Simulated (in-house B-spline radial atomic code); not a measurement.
# Cs: symmetry-violating constants of one valence electron

How strongly does Cs (core [Kr] 4d10 5s2 5p6) respond to a weak charge, an electron EDM and a larger nucleus? Each constant is a sum over states, at Dirac-Hartree-Fock, with RPA, and on Brueckner orbitals.

Program: an in-house B-spline radial atomic code, version 1. Level of theory: Dirac-Hartree-Fock, RPA and Brueckner orbitals, sums over states, B-spline basis. These are calculated values, not measurements, unless marked.

## 1. Starting point

| Quantity | Value |
| --- | --- |
| element | caesium (Z = 55) |
| charge | 0 |
| closed core | [Kr] 4d10 5s2 5p6 |
| nucleus | mass number 133, rms radius 4.804 fm |

## 2. The run

Input settings, with the grid that the program derived:

```ini
basis_form = 2
Z = 55
core_configuration = [Kr] 4d10 5s2 5p6
rms_radius = 4.8041
mass_number = 133
speed_of_light = 137.035999084
box_radius = 60.0
lmax = 6
intervals = 68
virtual_cutoff = 6050.0
```

On the command line:

```
python run_mb.py task.json out
```

Results of the run (chosen fields of its result record, rounded):

```text
status: converged
levels_used [hartree]:
  6s1/2: [-0.1273681, -0.1436233]
  7s1/2: [-0.05518735, -0.0584686]
  8s1/2: [-0.03095021, -0.03220564]
  6p1/2: [-0.08561589, -0.0923715]
  7p1/2: [-0.04202138, -0.04387974]
  8p1/2: [-0.02509039, -0.0259036]
  6p3/2: [-0.08378549, -0.08978752]
  7p3/2: [-0.04136802, -0.04305252]
  8p3/2: [-0.02477848, -0.02552318]
  5d3/2: [-0.06441966, -0.07838547]
  6d3/2: [-0.03608712, -0.04032684]
  7d3/2: [-0.02256191, -0.02442198]
  5d5/2: [-0.0645298, -0.07791013]
  6d5/2: [-0.03609003, -0.04013099]
  7d5/2: [-0.02255175, -0.02432584]
lowest_core_excitation [hartree]: 0.480917
```

Wall time 82 s (1 thread of Arm Neoverse V2, shared host); peak memory 0.41 GiB.

Valence levels (eV):

```csv
state,DHF,Brueckner,shift
6s1/2,-3.46586,-3.90819,-0.442
7s1/2,-1.50172,-1.59101,-0.0893
8s1/2,-0.842198,-0.876360,-0.0342
6p1/2,-2.32973,-2.51356,-0.184
7p1/2,-1.14346,-1.19403,-0.0506
8p1/2,-0.682744,-0.704873,-0.0221
6p3/2,-2.27992,-2.44324,-0.163
7p3/2,-1.12568,-1.17152,-0.0458
8p3/2,-0.674257,-0.694521,-0.0203
```

## 3. Weak-charge mixing

In the record:

```text
pnc:
  - ["7s1/2", "6s1/2", 0.0094813, 0.011394, 0.011353]
  - ["5d3/2", "6s1/2", 0.030769, 0.040753, 0.048574]
  - ["7p1/2", "6p1/2", 0.010582, 0.013235, 0.01461]
  - ["6p3/2", "6p1/2", 0.052794, 0.068316, 0.07904]
  - ["8s1/2", "6s1/2", 0.0042122, 0.0049032, 0.0048806]
```

Size of E1 per unit weak charge (10⁻¹¹ e bohr):

```csv
pair of states,DHF,RPA,Brueckner + RPA
7s1/2 – 6s1/2,0.009481,0.01139,0.01135
5d3/2 – 6s1/2,0.03077,0.04075,0.04857
7p1/2 – 6p1/2,0.01058,0.01324,0.01461
6p3/2 – 6p1/2,0.05279,0.06832,0.07904
8s1/2 – 6s1/2,0.004212,0.004903,0.004881
```

## 4. Electron EDM and scalar-pseudoscalar coupling

In the record:

```text
edm:
  - ["6s1/2", 94.042, 117.91, 123.43, -0.45019, -0.56156, -0.58803]
  - ["7s1/2", 245.32, 320.19, 336.77, -1.1744, -1.5248, -1.6043]
  - ["6p1/2", -155.57, -199.05, -210.89, 0.74472, 0.9477, 1.0044]
  - ["7p1/2", -331.27, -432.77, -458.85, 1.5858, 2.061, 2.1859]
```

Enhancement factor of the electron EDM:

```csv
state,DHF,RPA,Brueckner + RPA
6s1/2,94.04,117.9,123.4
7s1/2,245.3,320.2,336.8
6p1/2,-155.6,-199.1,-210.9
7p1/2,-331.3,-432.8,-458.9
```

## 5. Field shifts

The record's fields for this part:

```text
field_shift [state, GHz/fm^2 (three levels)]:
  - ["6s1/2", 1.2706, 1.4055, 1.918]
  - ["7s1/2", 0.34912, 0.38122, 0.43976]
  - ["6p1/2", 0.015641, -0.034658, -0.04889]
  - ["7p1/2", 0.0056048, -0.012365, -0.015591]
  - ["6p3/2", 7.492e-07, -0.054933, -0.075063]
  - ["7p3/2", 2.6935e-07, -0.019559, -0.024162]
  - ["5d3/2", -3.1771e-09, -0.1271, -0.29858]
  - ["6d3/2", -2.5008e-09, -0.065907, -0.087618]
  - ["5d5/2", -5.7631e-09, -0.11481, -0.26577]
  - ["6d5/2", -3.8127e-09, -0.059654, -0.080272]
```

Field-shift constants (GHz/fm²):

```csv
state,DHF,RPA,Brueckner + RPA
6s1/2,1.271,1.405,1.918
7s1/2,0.3491,0.3812,0.4398
6p1/2,0.01564,-0.03466,-0.04889
7p1/2,0.005605,-0.01236,-0.01559
6p3/2,7.492e-07,-0.05493,-0.07506
7p3/2,2.694e-07,-0.01956,-0.02416
5d3/2,-3.177e-09,-0.1271,-0.2986
6d3/2,-2.501e-09,-0.06591,-0.08762
```

## 6. What came out

```
                               quantity                   value
E1 (7s1/2 – 6s1/2) per unit weak charge  0.01135 × 10⁻¹¹ e bohr
                 EDM enhancement, 6s1/2                   123.4
 atomic EDM per C_SP and nucleon, 6s1/2    -0.5880 × 10⁻²⁰ e cm
                     field shift, 6s1/2           1.918 GHz/fm²
```

What this shows: The 7s1/2 – 6s1/2 amplitude changes by +20 % from DHF to RPA and by -0.36 % more on Brueckner orbitals. The EDM enhancement of 6s1/2 is 123, so in that state the EDM exceeds the electron's own. These effects come from s and p1/2 electrons at the nucleus and grow steeply with Z. 6p3/2 has no density at the nucleus, so its DHF field shift is near zero; the RPA value, -0.0549 GHz/fm², comes from the core's response and has the opposite sign to that of the s states. Breit, QED, the neutron skin and higher orders are left out.
